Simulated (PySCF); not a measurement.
# C₂H₆BNO: NMR shifts at several levels of theory, part 2 of 2

PySCF 2.14.0. Atoms count from 0.

## Step 8: Nuclear shieldings: KT2/pcSseg-2

The job: settings as JSON, then the geometry in Å.

```
{"job": {"kind": "nmr", "xc": "KT2", "basis": "pcSseg-2", "pop": false}, "charge": 0, "multiplicity": 1}
C     -2.276928     0.273518     0.342866
C     -0.890304    -0.000789     0.031866
N      0.209421    -0.217536    -0.226537
B      1.793815    -0.467759    -0.633662
O      2.486992     0.755807    -0.465459
H     -2.929270    -0.277480    -0.349814
H     -2.473243     1.350170     0.236625
H     -2.504344    -0.033888     1.373607
H      1.657104    -0.806384    -1.805412
H      2.079211    -1.403662     0.115850
H      2.885501     0.803595     0.405421
```

Method: GIAO KT2/pcSseg-2 NMR shielding, non-relativistic, gas phase.

Output:

```text
coarse grid: 9128 points
cycle   1  E = -238.3779398596  dE =  4.845e-01  |g| = 9.420e-01  |ddm| = 2.462e+00
cycle   2  E = -233.0732212679  dE =  5.305e+00  |g| = 3.607e+00  |ddm| = 1.201e+01
cycle   3  E = -238.5188654378  dE = -5.446e+00  |g| = 4.080e-01  |ddm| = 1.195e+01
cycle   4  E = -238.5534150950  dE = -3.455e-02  |g| = 2.482e-01  |ddm| = 5.499e-01
cycle   5  E = -238.5612990594  dE = -7.884e-03  |g| = 1.712e-01  |ddm| = 2.108e-01
cycle   6  E = -238.5675415010  dE = -6.242e-03  |g| = 4.412e-02  |ddm| = 9.646e-02
cycle   7  E = -238.5679717877  dE = -4.303e-04  |g| = 7.836e-03  |ddm| = 3.817e-02
cycle   8  E = -238.5679880105  dE = -1.622e-05  |g| = 2.568e-03  |ddm| = 9.790e-03
cycle   9  E = -238.5679895786  dE = -1.568e-06  |g| = 8.593e-04  |ddm| = 2.896e-03
final grid: 88056 points
cycle  10  E = -238.5863004725  dE = -3.728e-04  |g| = 8.584e-03  |ddm| = 2.830e-01
cycle  11  E = -238.5862783980  dE =  2.207e-05  |g| = 1.275e-02  |ddm| = 1.728e-02
cycle  12  E = -238.5863097524  dE = -3.135e-05  |g| = 5.514e-03  |ddm| = 1.027e-02
cycle  13  E = -238.5863158463  dE = -6.094e-06  |g| = 1.543e-03  |ddm| = 3.403e-03
cycle  14  E = -238.5863163289  dE = -4.825e-07  |g| = 6.958e-04  |ddm| = 1.330e-03
cycle  15  E = -238.5863164262  dE = -9.734e-08  |g| = 1.103e-04  |ddm| = 5.362e-04
cycle  16  E = -238.5863164292  dE = -2.993e-09  |g| = 3.402e-05  |ddm| = 1.293e-04
cycle  17  E = -238.5863164295  dE = -3.040e-10  |g| = 6.041e-06  |ddm| = 3.833e-05
converged SCF energy = -238.5863164295

GIAO shielding tensors (ppm)
atom      isotropic    diamagn.    paramagn.     s11        s22        s33       span
  0 C      180.845     239.378     -58.533    171.689    173.304    197.541     25.853
  1 C       71.981     267.835    -195.854    -13.650     -9.876    239.469    253.119
  2 N       20.773     333.477    -312.704   -135.771   -125.257    323.347    459.118
  3 B      105.544     187.469     -81.925     89.369    104.678    122.584     33.215
  4 O      285.994     384.551     -98.557    260.551    267.505    329.927     69.376
  5 H       28.993      27.023       1.970     24.448     26.999     35.532     11.084
  6 H       28.948      27.741       1.207     24.435     27.149     35.260     10.825
  7 H       29.065      27.748       1.317     24.428     27.039     35.728     11.301
  8 H       27.575      28.083      -0.507     24.468     28.761     29.497      5.029
  9 H       27.455      29.148      -1.693     24.400     28.371     29.595      5.196
 10 H       30.884      31.647      -0.763     23.846     27.163     41.644     17.798
```

It took 51 s on 1 thread of Intel Xeon Platinum 8259CL at 2.50GHz, shared host; peak memory 1 GiB.

This run: δ C1 110.3, C0 1.4, N2 239.3, B3 -7.3, H8 3.66, H5 2.17 ppm (means over like atoms).

## Step 9: NMR shieldings: KT3/pcSseg-2

Settings changed since step 8:

```diff
@@ -1,2 +1,2 @@
-{"job": {"kind": "nmr", "xc": "KT2", "basis": "pcSseg-2", "pop": false}, "charge": 0, "multiplicity": 1}
+{"job": {"kind": "nmr", "xc": "KT3", "basis": "pcSseg-2", "pop": false}, "charge": 0, "multiplicity": 1}
 C     -2.276928     0.273518     0.342866
```

Method: GIAO KT3/pcSseg-2 NMR shielding, non-relativistic, gas phase.

Output:

```text
coarse grid: 9128 points
cycle   1  E = -238.0890232042  dE =  4.704e-01  |g| = 9.406e-01  |ddm| = 2.330e+00
cycle   2  E = -232.7696394177  dE =  5.319e+00  |g| = 3.596e+00  |ddm| = 1.461e+01
cycle   3  E = -238.2323564877  dE = -5.463e+00  |g| = 3.961e-01  |ddm| = 1.455e+01
cycle   4  E = -238.2654151053  dE = -3.306e-02  |g| = 2.466e-01  |ddm| = 5.370e-01
cycle   5  E = -238.2731509850  dE = -7.736e-03  |g| = 1.724e-01  |ddm| = 2.060e-01
cycle   6  E = -238.2794383569  dE = -6.287e-03  |g| = 4.189e-02  |ddm| = 9.390e-02
cycle   7  E = -238.2798354137  dE = -3.971e-04  |g| = 7.396e-03  |ddm| = 3.614e-02
cycle   8  E = -238.2798496778  dE = -1.426e-05  |g| = 1.955e-03  |ddm| = 8.495e-03
cycle   9  E = -238.2798506119  dE = -9.340e-07  |g| = 6.946e-04  |ddm| = 2.307e-03
final grid: 88056 points
cycle  10  E = -238.2942977683  dE = -3.370e-04  |g| = 7.711e-03  |ddm| = 2.177e-01
cycle  11  E = -238.2942607560  dE =  3.701e-05  |g| = 1.536e-02  |ddm| = 1.470e-02
cycle  12  E = -238.2943038323  dE = -4.308e-05  |g| = 4.327e-03  |ddm| = 1.013e-02
cycle  13  E = -238.2943076981  dE = -3.866e-06  |g| = 1.529e-03  |ddm| = 2.909e-03
cycle  14  E = -238.2943081203  dE = -4.221e-07  |g| = 4.628e-04  |ddm| = 1.100e-03
cycle  15  E = -238.2943081677  dE = -4.748e-08  |g| = 8.345e-05  |ddm| = 4.389e-04
cycle  16  E = -238.2943081700  dE = -2.303e-09  |g| = 1.694e-05  |ddm| = 9.870e-05
cycle  17  E = -238.2943081701  dE = -7.026e-11  |g| = 3.704e-06  |ddm| = 2.018e-05
converged SCF energy = -238.2943081701

GIAO shielding tensors (ppm)
atom      isotropic    diamagn.    paramagn.     s11        s22        s33       span
  0 C      178.985     242.013     -63.028    170.054    171.468    195.434     25.380
  1 C       72.493     268.493    -196.000    -13.983    -10.375    241.837    255.821
  2 N       21.883     336.400    -314.517   -133.682   -123.492    322.823    456.505
  3 B      105.353     187.451     -82.099     89.628    104.595    121.835     32.207
  4 O      285.475     385.690    -100.215    264.237    268.174    324.015     59.778
  5 H       29.158      27.499       1.659     24.700     27.205     35.568     10.868
  6 H       29.116      28.385       0.731     24.687     27.355     35.305     10.618
  7 H       29.225      28.347       0.878     24.686     27.242     35.748     11.062
  8 H       27.889      28.204      -0.315     24.821     29.047     29.799      4.978
  9 H       27.774      29.344      -1.569     24.747     28.698     29.879      5.132
 10 H       31.058      31.720      -0.662     24.095     27.304     41.776     17.682
```

Wall time 51 s (1 thread of Intel Xeon Platinum 8259CL at 2.50GHz, shared host); peak memory 1 GiB.

In short: δ C1 108.8, C0 2.3, N2 236.8, B3 -6.7, H8 3.52, H5 2.19 ppm (means over like atoms).

## Step 10: NMR shieldings: B97-D/pcSseg-2

Settings changed since step 9:

```diff
@@ -1,2 +1,2 @@
-{"job": {"kind": "nmr", "xc": "KT3", "basis": "pcSseg-2", "pop": false}, "charge": 0, "multiplicity": 1}
+{"job": {"kind": "nmr", "xc": "B97-D", "basis": "pcSseg-2", "pop": false}, "charge": 0, "multiplicity": 1}
 C     -2.276928     0.273518     0.342866
```

Level: GIAO B97-D/pcSseg-2 NMR shielding, non-relativistic, gas phase.

Output:

```text
coarse grid: 9128 points
cycle   1  E = -234.4087780253  dE =  4.476e-01  |g| = 9.390e-01  |ddm| = 2.234e+00
cycle   2  E = -228.9636758552  dE =  5.445e+00  |g| = 3.619e+00  |ddm| = 1.513e+01
cycle   3  E = -234.5417329491  dE = -5.578e+00  |g| = 4.216e-01  |ddm| = 1.509e+01
cycle   4  E = -234.5781050569  dE = -3.637e-02  |g| = 2.643e-01  |ddm| = 5.207e-01
cycle   5  E = -234.5851823497  dE = -7.077e-03  |g| = 1.986e-01  |ddm| = 2.096e-01
cycle   6  E = -234.5934088156  dE = -8.226e-03  |g| = 4.757e-02  |ddm| = 1.042e-01
cycle   7  E = -234.5939042872  dE = -4.955e-04  |g| = 8.435e-03  |ddm| = 3.849e-02
cycle   8  E = -234.5939235551  dE = -1.927e-05  |g| = 2.142e-03  |ddm| = 9.502e-03
cycle   9  E = -234.5939246224  dE = -1.067e-06  |g| = 6.327e-04  |ddm| = 2.223e-03
final grid: 88056 points
cycle  10  E = -234.5973632655  dE = -1.445e-04  |g| = 9.908e-03  |ddm| = 1.049e-01
cycle  11  E = -234.5972815348  dE =  8.173e-05  |g| = 2.224e-02  |ddm| = 1.737e-02
cycle  12  E = -234.5973750429  dE = -9.351e-05  |g| = 5.544e-03  |ddm| = 1.235e-02
cycle  13  E = -234.5973819895  dE = -6.947e-06  |g| = 1.313e-03  |ddm| = 3.547e-03
cycle  14  E = -234.5973823029  dE = -3.134e-07  |g| = 3.699e-04  |ddm| = 1.005e-03
cycle  15  E = -234.5973823329  dE = -3.004e-08  |g| = 6.249e-05  |ddm| = 3.219e-04
cycle  16  E = -234.5973823342  dE = -1.253e-09  |g| = 1.747e-05  |ddm| = 7.944e-05
cycle  17  E = -234.5973823342  dE = -6.901e-11  |g| = 4.950e-06  |ddm| = 1.840e-05
converged SCF energy = -234.5973823342

GIAO shielding tensors (ppm)
atom      isotropic    diamagn.    paramagn.     s11        s22        s33       span
  0 C      177.384     242.581     -65.197    168.672    170.047    193.434     24.762
  1 C       64.728     270.608    -205.880    -24.081    -20.709    238.975    263.056
  2 N       14.533     342.581    -328.048   -145.177   -133.016    321.793    466.970
  3 B      103.620     185.819     -82.198     87.704    102.486    120.671     32.966
  4 O      291.366     386.412     -95.046    265.772    278.400    329.926     64.154
  5 H       29.234      27.588       1.646     24.834     27.307     35.562     10.729
  6 H       29.190      28.305       0.884     24.820     27.459     35.290     10.470
  7 H       29.299      28.302       0.997     24.814     27.349     35.733     10.919
  8 H       27.918      28.316      -0.398     24.849     29.148     29.757      4.908
  9 H       27.816      29.464      -1.648     24.784     28.773     29.892      5.108
 10 H       31.103      31.728      -0.625     23.981     27.315     42.013     18.032
```

It took 50 s on 1 thread of Intel Xeon Platinum 8259CL at 2.50GHz, shared host; peak memory 1 GiB.

Key values: δ C1 114.3, C0 1.6, N2 243.4, B3 -7.3, H8 3.53, H5 2.16 ppm (means over like atoms).

## Step 11: NMR shieldings: B3LYP/pcSseg-2

Settings changed since step 10:

```diff
@@ -1,2 +1,2 @@
-{"job": {"kind": "nmr", "xc": "B97-D", "basis": "pcSseg-2", "pop": false}, "charge": 0, "multiplicity": 1}
+{"job": {"kind": "nmr", "xc": "B3LYP", "basis": "pcSseg-2", "pop": false}, "charge": 0, "multiplicity": 1}
 C     -2.276928     0.273518     0.342866
```

Method: GIAO B3LYP/pcSseg-2 NMR shielding, non-relativistic, gas phase.

Output:

```text
coarse grid: 9128 points
cycle   1  E = -234.6103478963  dE =  4.858e-01  |g| = 8.534e-01  |ddm| = 2.170e+00
cycle   2  E = -233.9412667128  dE =  6.691e-01  |g| = 1.939e+00  |ddm| = 2.668e+00
cycle   3  E = -234.7550964343  dE = -8.138e-01  |g| = 1.624e-01  |ddm| = 2.325e+00
cycle   4  E = -234.7579804804  dE = -2.884e-03  |g| = 1.365e-01  |ddm| = 1.721e-01
cycle   5  E = -234.7611503081  dE = -3.170e-03  |g| = 6.545e-02  |ddm| = 8.991e-02
cycle   6  E = -234.7620073207  dE = -8.570e-04  |g| = 9.328e-03  |ddm| = 3.601e-02
cycle   7  E = -234.7620259820  dE = -1.866e-05  |g| = 2.063e-03  |ddm| = 6.552e-03
cycle   8  E = -234.7620269954  dE = -1.013e-06  |g| = 4.786e-04  |ddm| = 2.051e-03
final grid: 88056 points
cycle   9  E = -234.7694297266  dE = -7.657e-05  |g| = 4.985e-03  |ddm| = 4.346e-02
cycle  10  E = -234.7694237105  dE =  6.016e-06  |g| = 7.449e-03  |ddm| = 7.271e-03
cycle  11  E = -234.7694339634  dE = -1.025e-05  |g| = 1.988e-03  |ddm| = 4.463e-03
cycle  12  E = -234.7694347036  dE = -7.402e-07  |g| = 6.389e-04  |ddm| = 1.199e-03
cycle  13  E = -234.7694347701  dE = -6.649e-08  |g| = 2.575e-04  |ddm| = 4.384e-04
cycle  14  E = -234.7694347837  dE = -1.362e-08  |g| = 2.362e-05  |ddm| = 1.587e-04
cycle  15  E = -234.7694347838  dE = -1.137e-10  |g| = 6.324e-06  |ddm| = 1.986e-05
converged SCF energy = -234.7694347838

GIAO shielding tensors (ppm)
atom      isotropic    diamagn.    paramagn.     s11        s22        s33       span
  0 C      178.701     238.359     -59.658    170.396    171.645    194.062     23.666
  1 C       60.886     268.559    -207.672    -34.041    -29.848    246.549    280.590
  2 N        5.866     341.927    -336.062   -161.750   -150.427    329.774    491.524
  3 B      103.145     183.398     -80.253     87.741    102.429    119.267     31.526
  4 O      293.781     386.060     -92.279    268.019    282.128    331.195     63.176
  5 H       29.244      27.488       1.756     24.741     27.221     35.769     11.028
  6 H       29.190      28.020       1.170     24.722     27.367     35.481     10.759
  7 H       29.307      28.060       1.248     24.748     27.273     35.901     11.154
  8 H       28.033      28.340      -0.306     24.936     29.205     29.959      5.023
  9 H       27.974      29.349      -1.375     24.939     28.973     30.010      5.072
 10 H       31.047      31.744      -0.697     23.726     27.134     42.282     18.556
```

Wall time 33 s (1 thread of Intel Xeon Platinum 8259CL at 2.50GHz, shared host); peak memory 0.93 GiB.

In short: δ C1 118.3, C0 0.5, N2 252.7, B3 -6.8, H8 3.39, H5 2.14 ppm (means over like atoms).

## Step 12: Comparing the runs: NMR shifts

Shifts (ppm) of some atoms, chosen among heavy atoms and hydrogens apart, means over like atoms, with basis size and wall time:

| run | C1 | C0 | H8 | H10 | N2 | B3 | O4 | functions | time |
| --- | --- | --- | --- | --- | --- | --- | --- | --- | --- |
| HF/pcSseg-2 | 123.6 | 1.0 | 2.86 | 0.68 | 243.7 | -3.0 | 16.0 | 264 | 22 s |
| LDA/pcSseg-2 | 123.5 | -1.2 | 3.84 | 0.46 | 265.0 | -9.4 | 38.7 | 264 | 58 s |
| PBE/pcSseg-2 | 117.6 | 0.7 | 3.68 | 0.28 | 254.1 | -8.9 | 38.0 | 264 | 66 s |
| BLYP/pcSseg-2 | 116.0 | 0.4 | 3.59 | 0.28 | 254.0 | -8.1 | 39.2 | 264 | 68 s |
| BP86/pcSseg-2 | 117.2 | 1.2 | 3.65 | 0.24 | 251.4 | -8.6 | 35.2 | 264 | 52 s |
| OPBE/pcSseg-2 | 114.9 | 2.7 | 3.64 | 0.29 | 245.4 | -8.3 | 35.5 | 264 | 51 s |
| KT2/pcSseg-2 | 110.3 | 1.4 | 3.66 | 0.29 | 239.3 | -7.3 | 38.4 | 264 | 51 s |
| KT3/pcSseg-2 | 108.8 | 2.3 | 3.52 | 0.30 | 236.8 | -6.7 | 38.3 | 264 | 51 s |
| B97-D/pcSseg-2 | 114.3 | 1.6 | 3.53 | 0.29 | 243.4 | -7.3 | 33.8 | 264 | 50 s |
| B3LYP/pcSseg-2 | 118.3 | 0.5 | 3.39 | 0.34 | 252.7 | -6.8 | 32.1 | 264 | 33 s |

## Step 13: Outcome

What follows sums up all 2 parts.

```
                                                            quantity                 value
                                13C shifts against TMS (HF/pcSseg-2)        123.6, 1.0 ppm
1H shifts against TMS (HF/pcSseg-2, means over atoms taken as alike)  2.86, 2.20, 0.68 ppm
                                15N shifts against NH3 (HF/pcSseg-2)             243.7 ppm
                           11B shifts against BF3·OEt2 (HF/pcSseg-2)              -3.0 ppm
                                17O shifts against H2O (HF/pcSseg-2)              16.0 ppm
                                            range of the shift of N2    236.8 to 265.0 ppm
```

**Reading.** Single values in the summary come from the first sound run of each kind (HF/pcSseg-2), which need not be the best level. At HF/pcSseg-2: The largest span, 491 ppm, is at N2, where the paramagnetic term is -333 ppm. Across the 10 runs the shift of N2 moves most, between 236.8 (KT3/pcSseg-2) and 265.0 ppm (LDA/pcSseg-2). The geometry optimisation behind these runs did not converge, so the values belong to an unrelaxed structure.
